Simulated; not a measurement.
# Li2NbO3: one candidate of a structure search, part 3 of 4

Aim: relax a trial structure of Li2NbO3 and see where it ends.

DFT PBE, scalar-relativistic, plane waves, PAW. The steps go on from the part before.

## (4) Relaxation on the finer mesh

The end of the coarse run is made exact in the group found at a tolerance of 0.06 Å and reduced to its primitive cell.

File input.yaml:

```yaml
crystal:
  lattice:
    - [1.445587002, 0.8346100447, 8.7757918382]
    - [-1.445587002, 0.8346100447, 8.7757918382]
    - [0.0, -1.6692200894, 8.7757918382]
  atoms:
    - { symbol: Li, position: [0.9320708709, 0.9320708709, 0.9320708709] }
    - { symbol: Li, position: [0.0679291291, 0.0679291291, 0.0679291291] }
    - { symbol: Nb, position: [0.5, 0.5, 0.5] }
    - { symbol: O, position: [0.2197937077, 0.2197937077, 0.2197937077] }
    - { symbol: O, position: [0.7802062923, 0.7802062923, 0.7802062923] }
    - { symbol: O, position: [0.0, 0.0, 0.0], spin: 0.98 }
basis:
  ecutwfc: 420
kpoints:
  mp_grid: { grid: [18, 18, 18] }
hamiltonian:
  xc: pbe
scf:
  occupations: { method: gaussian, width: 0.1 }
output:
  forces: true
  stress: true
  eigenvalues: true
  populations: true
  write_density: true
  write_potential: true
  elf: true
  volumetric_format: npy
magnetization:
  spin_polarized: true
relax:
  adjacent_minimum: "off"
  f_tol: 0.01
  max_steps: 80
  cell: { stress_tol: 0.05 }
```

The run is started by

```console
$ dft run input.yaml --threads 1 --pin off --max-ram 2560MiB --backend cpu --events-out ev --progress --plain --runs-dir out
```

Log:

```text
Warning: RAYON_NUM_THREADS=1 ignored (pool sized by the plan → 1); use --threads N
basis.fft_grid_basis auto: the FFT boxes are laid along the combinations [[1, -1, 0], [0, 1, 0], [0, -1, 1]] of the cell's own vectors, 2.891, 8.933 and 2.891 Å long. The dense box has 20×60×20 points. Along the cell's own vectors, as sized, it would have 60×60×60, 9.00 times as many. Of the 12 symmetry operations that the crystal satisfies within crystal.symmetry.tolerance (time reversal apart; of a slab, those that keep its plane) the dense box along the cell's own vectors carries 12, and the one as laid loses 8 of those. basis.fft_grid_basis: typed keeps the cell's own vectors: state it where this run's energies or levels are differenced outside the engine with another run's, or held beside a run that keeps those vectors. Those combinations have planes normal to reciprocal vector 3, as the cell's own vectors have. Each planar average written beside output.write_density, output.write_potential has a row for each plane of the box: 20. The volumetric files lie along those combinations, not along the cell's own vectors: a cube or XSF file states them, and fields.json those of NumPy files.
Engine: dft, x86_64-unknown-linux-gnu
Pseudopotentials: kind: paw
Pseudopotential: Li, paw, valence charge 3, recommended cutoff 420 eV (normal), Li.paw
Pseudopotential: Nb, paw, valence charge 13, recommended cutoff 420 eV (normal), Nb.paw
Pseudopotential: O, paw, valence charge 6, recommended cutoff 420 eV (normal), O.paw
Functional definition: PBE
  parameter kappa = 0.804
  parameter beta = 0.06672455060314922
  exchange = pbe_x(kappa = kappa, mu = beta*pi^2/3)
  correlation = pbe_c(beta = beta)
Crystal: 6 atoms, lattice volume = 63.528 Å³
Basis set: ecut = 420 eV, 1247 PW (Γ), FFT grids on a1−a2, a2, −a2+a3, exchange–correlation on 40×120×40 points (8 copies of the dense FFT grid, shifted against one another)
Bands: 25, of which v1, the nominal top of the filled ones, is band 19 counted from 1 (18 counted from 0)
Symmetry: 12 space group operations
Space group: R-3m (ITA 166), of the structure as read, at distance tolerance 4.0e-5 Å
Magnetic group: BNS 166.97 (UNI 1327), of the structure as read, at distance tolerance 4.0e-5 Å
k-points: 580 of 5832
Non-local potential: Li, projectors of the file, l = 0: 3, l = 1: 2, l = 2: 1
Non-local potential: Nb, projectors of the file, l = 0: 3, l = 1: 2, l = 2: 2, l = 3: 1
Non-local potential: O, projectors of the file, l = 0: 2, l = 1: 2, l = 2: 1
PAW form: soft (Blöchl's): semilocal exchange-correlation on the pseudo side does not see the compensation charge
PAW one-centre angular grid: Li, 110 points (default); XC on 64 Gauss nodes
PAW one-centre angular grid: Nb, 590 points (default); XC on 64 Gauss nodes
PAW one-centre angular grid: O, 110 points (default); XC on 64 Gauss nodes
Initial density: superposition of atomic densities (chi_scale 0.1, normalization cell, long waves 96 % of neutral atoms (reshape's long-wave potential 1.96 eV rms, cloud 2.30 Å wide))
Starting moments: Σ|m| = 0.98 μB on 1 of 6 sites
Initial wavefunctions: pseudopotential atomic-orbital guess
Functional: x = pbe(κ = 0.804, μ = 0.2195149727645171), c = pbe(β = 0.06672455060314922)
SCF iter   1: F=—  HF=-6666.680921 eV  |F-HF|=—  |Δ(HF+E_count)|=         —  Δρ=5.38e-2 (↑3.05e-2 ↓5.38e-2)  dr2=6.33e0  dr2_m=1.60e-1  M=1.057 μB ∫|m|=1.086 μB  β_m=0.30  ethr=3.10e-3  ⟨swp⟩=6.0  Hψ=140574  notcnv=0  defer=7
Mixer restart at iter 1: flushing history
preconditioner: auto → none  [metal: Δε(μ)=0.004 eV  Ē_g=11.107 eV  σ=0.100 eV  W_gap=0.02  n_scr=6 (ndim 8)  ℏωp=23.3 eV  f_vac=0.000  D(μ)=2.68/eV (n_scr^D=24)  sad-step TF]
SCF iter   2: F=—  HF=-6666.144881 eV  |F-HF|=—  |Δ(HF+E_count)|=   5.36e-1  Δρ=3.70e-2 (↑1.71e-2 ↓3.70e-2)  dr2=2.16e0  dr2_m=1.68e-1  M=1.157 μB ∫|m|=1.193 μB  β_m=0.49  ethr=3.10e-3  ⟨swp⟩=2.0  Hψ=50039  notcnv=0  defer=1703
SCF iter   3: F=—  HF=-6666.279577 eV  |F-HF|=—  |Δ(HF+E_count)|=   1.35e-1  Δρ=1.06e-2 (↑7.19e-3 ↓1.06e-2)  dr2=5.34e-1  dr2_m=1.11e-2  M=0.965 μB ∫|m|=1.041 μB  β_m=0.49  ethr=3.10e-3  ⟨swp⟩=2.0  Hψ=51103  notcnv=0  defer=1708
SCF iter   4: F=—  HF=-6666.530832 eV  |F-HF|=—  |Δ(HF+E_count)|=   2.51e-1  Δρ=1.27e-2 (↑6.94e-3 ↓1.27e-2)  dr2=5.83e-1  dr2_m=2.49e-2  M=1.162 μB ∫|m|=1.211 μB  β_m=0.38  ethr=1.44e-3  ⟨swp⟩=2.0  Hψ=44115  notcnv=0  defer=1841
SCF iter   5: F=—  HF=-6666.491038 eV  |F-HF|=—  |Δ(HF+E_count)|=   3.98e-2  Δρ=2.75e-3 (↑2.75e-3 ↓2.56e-3)  dr2=1.60e-2  dr2_m=6.24e-4  M=1.049 μB ∫|m|=1.115 μB  β_m=0.35  ethr=1.44e-3  ⟨swp⟩=2.0  Hψ=43293  notcnv=0  defer=1783
SCF iter   6: F=—  HF=-6666.505468 eV  |F-HF|=—  |Δ(HF+E_count)|=         —  Δρ=1.56e-3 (↑1.39e-3 ↓1.56e-3)  dr2=4.14e-3  dr2_m=5.12e-4  M=1.041 μB ∫|m|=1.107 μB  β_m=0.35  ethr=4.32e-5  ⟨swp⟩=2.5  Hψ=40161  notcnv=0  defer=1783
Mixer restart at iter 6: flushing history
SCF iter   7: F=—  HF=-6666.509782 eV  |F-HF|=—  |Δ(HF+E_count)|=   4.31e-3  Δρ=1.10e-3 (↑1.10e-3 ↓1.02e-3)  dr2=5.86e-3  dr2_m=4.37e-5  M=1.059 μB ∫|m|=1.123 μB  β_m=0.30  ethr=1.12e-5  ⟨swp⟩=2.2  Hψ=33656  notcnv=0  defer=1783
SCF iter   8: F=—  HF=-6666.508712 eV  |F-HF|=—  |Δ(HF+E_count)|=   1.07e-3  Δρ=1.06e-3 (↑7.35e-4 ↓1.06e-3)  dr2=2.45e-3  dr2_m=2.10e-4  M=1.041 μB ∫|m|=1.107 μB  β_m=0.30  ethr=1.12e-5  ⟨swp⟩=1.3  Hψ=37257  notcnv=0  defer=1773
SCF iter   9: F=—  HF=-6666.510040 eV  |F-HF|=—  |Δ(HF+E_count)|=   1.33e-3  Δρ=5.63e-4 (↑4.01e-4 ↓5.63e-4)  dr2=7.36e-4  dr2_m=5.98e-5  M=1.044 μB ∫|m|=1.109 μB  β_m=0.35  ethr=6.63e-6  ⟨swp⟩=1.0  Hψ=31520  notcnv=0  defer=1773
SCF iter  10: F=—  HF=-6666.510477 eV  |F-HF|=—  |Δ(HF+E_count)|=   4.36e-4  Δρ=1.60e-4 (↑1.02e-4 ↓1.60e-4)  dr2=5.10e-5  dr2_m=4.21e-6  M=1.046 μB ∫|m|=1.111 μB  β_m=0.35  ethr=1.99e-6  ⟨swp⟩=1.6  Hψ=29702  notcnv=0  defer=1773
SCF iter  11: F=—  HF=-6666.510654 eV  |F-HF|=—  |Δ(HF+E_count)|=   1.77e-4  Δρ=2.67e-5 (↑2.50e-5 ↓2.67e-5)  dr2=2.46e-6  dr2_m=3.45e-8  M=1.047 μB ∫|m|=1.111 μB  β_m=0.45  ethr=1.38e-7  ⟨swp⟩=2.0  Hψ=44705  notcnv=0  defer=1773
SCF iter  12: F=—  HF=-6666.510655 eV  |F-HF|=—  |Δ(HF+E_count)|=   8.91e-7  Δρ=9.99e-6 (↑8.55e-6 ↓9.99e-6)  dr2=4.35e-7  dr2_m=1.03e-8  M=1.047 μB ∫|m|=1.111 μB  β_m=0.50  ethr=6.65e-9  ⟨swp⟩=1.7  Hψ=30679  notcnv=0  defer=1773
SCF iter  13: F=—  HF=-6666.510655 eV  |F-HF|=—  |Δ(HF+E_count)|=   1.62e-7  Δρ=3.58e-6 (↑3.58e-6 ↓2.53e-6)  dr2=2.37e-8  dr2_m=1.42e-9  M=1.047 μB ∫|m|=1.111 μB  β_m=0.52  ethr=1.18e-9  ⟨swp⟩=1.6  Hψ=30368  notcnv=0  defer=1773
SCF iter  14: F=-6666.510655 eV  HF=-6666.510655 eV  |F-HF|=9.12e-9  |Δ(HF+E_count)|=   3.31e-8  Δρ=1.42e-6 (↑1.21e-6 ↓1.42e-6)  dr2=1.07e-8  dr2_m=3.40e-10  M=1.047 μB ∫|m|=1.111 μB  ethr=6.40e-11  ⟨swp⟩=11.5  Hψ=175290  notcnv=0
SCF 1 converged in 14 iterations: F = -6666.510655 eV  dr2 = 1.07e-8
relax step   1: F+E_penalty+E_count = -6666.51065493 eV  Δ(F+E_penalty+E_count) = +0.000e0 eV  max|allowed force component| = 1.813e-1 eV/Å  Δτ_max = 0.0000 Å  P = -0.105 GPa  Ω = 63.528 Å³  (14 SCF iters, dr2 threshold 1.00e-7 eV, accepted)
[... 14 lines left out ...]
relax step   2: F+E_penalty+E_count = -6666.51332173 eV  Δ(F+E_penalty+E_count) = -2.667e-3 eV  max|allowed force component| = 1.137e-1 eV/Å  Δτ_max = 0.0092 Å  P = +0.135 GPa  Ω = 63.445 Å³  energy of the carried Pulay correction = +2.877e-4 eV  (7 SCF iters, dr2 threshold 6.00e-7 eV, accepted)
[... 13 lines left out ...]
relax step   3: F+E_penalty+E_count = -6666.51478356 eV  Δ(F+E_penalty+E_count) = -1.462e-3 eV  max|allowed force component| = 1.861e-2 eV/Å  Δτ_max = 0.0137 Å  P = -0.001 GPa  Ω = 63.715 Å³  energy of the carried Pulay correction = -6.511e-4 eV  (8 SCF iters, dr2 threshold 6.00e-7 eV, accepted)
[... 11 lines left out ...]
relax step   4: F+E_penalty+E_count = -6666.51468605 eV  Δ(F+E_penalty+E_count) = +9.751e-5 eV  max|allowed force component| = 9.596e-3 eV/Å  Δτ_max = 0.0022 Å  P = +0.009 GPa  Ω = 63.756 Å³  energy of the carried Pulay correction = -7.909e-4 eV  (7 SCF iters, dr2 threshold 2.16e-8 eV, accepted)
[... 11 lines left out ...]
relax step   5: F+E_penalty+E_count = -6666.51552402 eV  Δ(F+E_penalty+E_count) = -8.380e-4 eV  max|allowed force component| = 9.517e-3 eV/Å  Δτ_max = 0.0000 Å  P = +0.031 GPa  Ω = 63.756 Å³  stress off target by 4.76e-2 GPa  SCF on the basis re-selected at this cell (its energy is not comparable with the rows above)  (7 SCF iters)
basis re-selected at this cell: Δ(F+E_penalty+E_count) = -8.380e-4 eV, ΔP = +0.022 GPa vs the last step (what re-selecting the basis moved, of the pressure what is left beyond the Pulay correction that the steps carried, after the strain that the cell walked since its last selection, with what the two solves' SCF thresholds leave and, on support functions, any second-order correction that the steps lacked; it is no measure of the basis error at this ecutwfc). This SCF's stress stands 4.76e-2 GPa from its target on what of the cell is left free (relax.cell.stress_tol is 5.00e-2 GPa) and its largest allowed force component is 9.52e-3 eV/Å (relax.f_tol is 1.00e-2 eV/Å): within both
SCF converged after 7 iterations
Magnetization: 1.0279 μB (19.0139 up, 17.9861 down)
Absolute magnetization: 1.0939 μB (∫|ρ↑−ρ↓|, with the PAW one-centre terms)
Spin contamination: 0.0363 ħ² per cell (⟨S²⟩ above its minimum at these occupations)
Per-site moments (μB) at R_I (Å): [(-0.002283837049639602, 0.7307939503210322), (-0.0022838370496395875, 0.7307939503210308), (-0.0026547533379135233, 0.8968249393027095), (0.0009047679801263481, 0.857040345308517), (0.0009047679801262377, 0.8570403453085187), (0.856270555807208, 0.7307939503210308)]
Free energy (F): -6666.515524 eV
Harris-Foulkes:  -6666.515524 eV  (|F-HF|=3.46e-11)
Internal energy: -6666.508166 eV  (E = F + TS)
E sigma→0 (E₀):  -6666.511845 eV
Entropy (-TS):   -0.007358 eV (-1.226 meV/atom)
Fermi energy:    8.251385 eV
--- Per-component energies (eV) ---
  E_band       = -360.762629
  E_kinetic    = 963.472348
  E_local      = -3230.588833  (includes V_loc(G=0)·N_el)
  E_nonlocal   = 197.532032
  E_hartree    = 1235.611335
  E_xc         = -419.066012
  E_vxc        = -523.928014  (∫ρ·V_xc dr)
  E_paw        = -3588.546006  (= ΣΔE_a)
  E_vpaw       = -238.479950  (= ΣTr[D̂ρ^β])
  E_aug_tail   = 0.007337  (compensation charges beyond the density's cutoff)
  E_ewald      = -1824.930366
  E_smearing   = -0.007358  (= −TS)
  E_closure    = 0.000000  (closes the sum)
  Σ components = -6666.515524   (vs F -6666.515524, Δ=0.00e0)
--- Forces (eV/Å), atoms counted from 1 ---
  atom   1  Li    -0.00000000    -0.00000000     0.00367476
  atom   2  Li     0.00000000     0.00000000    -0.00367476
  atom   3  Nb     0.00000000     0.00000000    -0.00000000
  atom   4  O      0.00000000     0.00000000     0.00951738
  atom   5  O     -0.00000000    -0.00000000    -0.00951738
  atom   6  O      0.00000000     0.00000000     0.00000000
  max |Σ_I F_I| component: 1.73e-18 eV/Å
--- Stress (GPa, compression-positive) ---
        0.022850       0.000000       0.000000
        0.000000       0.022850       0.000000
        0.000000       0.000000       0.047596
  P = ⅓ Tr σ = 0.0311 GPa (0.311 kbar)
--- Band table (eV; the first three rows and the last of 1160) ---
  k-point 0 ↑: bands = ["-47.7459", "-36.2808", "-36.2791", "-23.9791", "-23.2133", "-23.2133", "-11.6951", "-10.7428", "-9.0199", "1.0273", "3.2603", "3.2603", "3.5368", "5.0404", "5.0404", "5.4893", "7.3337", "7.3337", "7.7004", "8.5943", "8.5943", "11.8222", "11.8222", "11.8290", "14.4181"]
  k-point 1 ↑: bands = ["-47.7400", "-36.2800", "-36.2784", "-23.9685", "-23.2588", "-23.2224", "-11.6570", "-10.7522", "-9.0019", "1.1003", "2.9548", "3.2817", "3.7936", "4.8513", "4.9864", "5.5133", "7.2287", "7.3185", "7.7435", "8.5218", "8.6682", "11.7186", "11.8535", "11.9915", "14.6088"]
  k-point 2 ↑: bands = ["-47.7230", "-36.2778", "-36.2761", "-23.9379", "-23.3881", "-23.2487", "-11.5488", "-10.7790", "-8.9494", "1.3044", "2.5566", "3.3337", "4.0501", "4.3512", "4.8484", "5.5784", "6.9579", "7.2751", "7.7825", "8.4030", "8.8802", "11.5366", "11.9429", "12.4225", "14.8262"]
  k-point 579 ↓: bands = ["-47.7487", "-36.2893", "-36.2875", "-23.9812", "-23.2166", "-23.2166", "-11.6944", "-10.7420", "-7.3769", "1.0141", "3.2587", "3.2587", "3.6092", "5.0407", "5.0407", "5.8846", "7.8101", "8.5899", "8.5899", "9.5927", "9.5927", "11.8224", "11.8224", "11.9749", "13.7881"]
--- Relaxed structure (4 steps of the walk, 4 accepted, 1 SCFs on fresh bases) ---
  F+E_penalty+E_count = -6666.51552402 eV   max|allowed force component| = 9.517e-3 eV/Å   (the final SCF, on the basis selected at the relaxed cell)
  cell:  # Å, volume = 63.7557 Å³
    - [1.446183035187107, 0.8349541646627467, 8.799988616489376]
    - [-1.446183035187107, 0.8349541646627467, 8.799988616489376]
    - [1.0293671371073967e-18, -1.6699083293254906, 8.799988616489376]
  atoms:
    - { symbol: Li, position: [0.9328930307012634, 0.9328930307012634, 0.9328930307012634] }
    - { symbol: Li, position: [0.06710696929873668, 0.06710696929873668, 0.06710696929873668] }
    - { symbol: Nb, position: [0.5000000000000001, 0.5000000000000001, 0.5000000000000001] }
    - { symbol: O, position: [0.21940141654048279, 0.21940141654048279, 0.21940141654048284] }
    - { symbol: O, position: [0.7805985834595174, 0.7805985834595174, 0.7805985834595174] }
    - { symbol: O, position: [-3.019980448545343e-20, -3.01998044854536e-20, -3.019980448545354e-20] }
--- Löwdin populations: 6 sites ---
  site symbol       q [e]    m [muB]
     0     Li      2.2533    -0.0128
     1     Li      2.2533    -0.0128
     2     Nb     12.0992    -0.0058
     3      O      6.7615     0.0007
     4      O      6.7615     0.0007
     5      O      6.6645     1.0740
  spilling = 0.005586 (of n_electrons = 37.000000)
```

Wall time 20 min (1 thread of AMD EPYC (Zen 3), shared host); peak memory 1.5 GiB.

Relaxation path:

| step | energy from step 1 (eV/cell) | largest force component (eV/Å) | pressure (GPa) | volume (Å³) |
| --- | --- | --- | --- | --- |
| 1 | 0.0000 | 0.1813 | -0.10 | 63.53 |
| 2 | -0.0027 | 0.1137 | 0.13 | 63.45 |
| 3 | -0.0041 | 0.0186 | 0.00 | 63.72 |
| 4 | -0.0040 | 0.0096 | 0.01 | 63.76 |
| 5 | -0.0049 | 0.0095 | 0.03 | 63.76 |

Step 1 is the start. Step 5 repeats the geometry before it on a plane-wave basis chosen anew for that cell, so its energy need not be comparable with the rows above.

Lengths and angles in the start's conventional setting:

|  | before | after | change |
| --- | --- | --- | --- |
| a (Å) | 2.891 | 2.892 | 0.0 % |
| b (Å) | 2.891 | 2.892 | 0.0 % |
| c (Å) | 26.327 | 26.400 | +0.3 % |
| volume (Å³/atom) | 10.59 | 10.63 | +0.4 % |
| shortest distance (Å) | 1.788 | 1.772 | -0.9 % |
| space group (0.01 Å) | R-3m | R-3m | same |

The run keeps the 12 symmetry operations of the start, so it could not have lowered the symmetry.

Site by site:

| atom | moment in the atom's sphere (μB) | Löwdin electrons |
| --- | --- | --- |
| Li1 | 0.00 | 2.25 |
| Li2 | 0.00 | 2.25 |
| Nb3 | 0.00 | 12.10 |
| O4 | 0.00 | 6.76 |
| O5 | 0.00 | 6.76 |
| O6 | 0.86 | 6.66 |

The Löwdin counts miss 0.21 of the 37 electrons, which the atomic orbitals do not span, so they are no charges.

The maps below are laid out on this run's own conventional cell (a, b, c = 2.892, 2.892, 26.400 Å).

Density in a lattice plane of the grid's cell (edges 2.89 and 26.40 Å, at 0.000 of the third edge), which holds Li and Nb and O.

Ten even steps from ' ' (0.02 e/Å³) to '@' (7.63 e/Å³):
```
::          
            
      ..    
--..      ..
            
            
            
            
            
++++..  ..++
            
            
            
            
            
--..      ..
      ..    
            
::          
@@==      ==
```
Columns run along the first of these edges and rows up along the second, over one cell in 6 and 20 even steps from the bottom left corner. Atoms in the plane (fractional): Li at (1.00, 0.93), Li at (0.00, 0.07), Nb at (0.00, 0.50), O at (0.00, 0.22), O at (0.00, 0.78), O at (0.00, 0.00).

ELF in the same plane.

Values, 12 rows by 6 columns:
```
0.74 0.14 0.20 0.47 0.20 0.14
0.28 0.20 0.35 0.57 0.36 0.20
0.82 0.73 0.21 0.01 0.20 0.73
0.03 0.12 0.53 0.69 0.53 0.12
0.03 0.06 0.19 0.21 0.19 0.07
0.04 0.72 0.38 0.20 0.38 0.72
0.03 0.07 0.19 0.21 0.19 0.06
0.03 0.12 0.53 0.69 0.53 0.12
0.82 0.73 0.20 0.01 0.21 0.73
0.28 0.20 0.36 0.57 0.35 0.20
0.74 0.14 0.20 0.47 0.20 0.14
0.27 0.76 0.52 0.03 0.52 0.76
```
Columns run along the first of these edges and rows up along the second, over one cell in 6 and 12 even steps from the bottom left corner. Atoms in the plane (fractional): Li at (1.00, 0.93), Li at (0.00, 0.07), Nb at (0.00, 0.50), O at (0.00, 0.22), O at (0.00, 0.78), O at (0.00, 0.00).

Both are smooth fields of the valence electrons: close to the nuclei they are not physical.

Spin density (up less down) in a lattice plane of the grid's cell (edges 2.89 and 26.40 Å, at 0.000 of the third edge), which holds Li and Nb and O.

Ten even steps from ' ' (0.00 e/Å³) to '@' (1.41 e/Å³):
```
            
            
            
            
            
            
            
            
            
            
            
            
            
            
            
            
            
            
            
@@**      **
```
Columns run along the first of these edges and rows up along the second, over one cell in 6 and 20 even steps from the bottom left corner. Atoms in the plane (fractional): Li at (1.00, 0.93), Li at (0.00, 0.07), Nb at (0.00, 0.50), O at (0.00, 0.22), O at (0.00, 0.78), O at (0.00, 0.00).

The highest ELF values outside the cores: 0.91 on the O–Li line, 0.7 Å from O; 0.86 beside O, off the lines to its neighbours, 0.6 Å from O; 0.83 in the shell around O, 0.6 Å from O.

(Continued in part 4 of 4.)
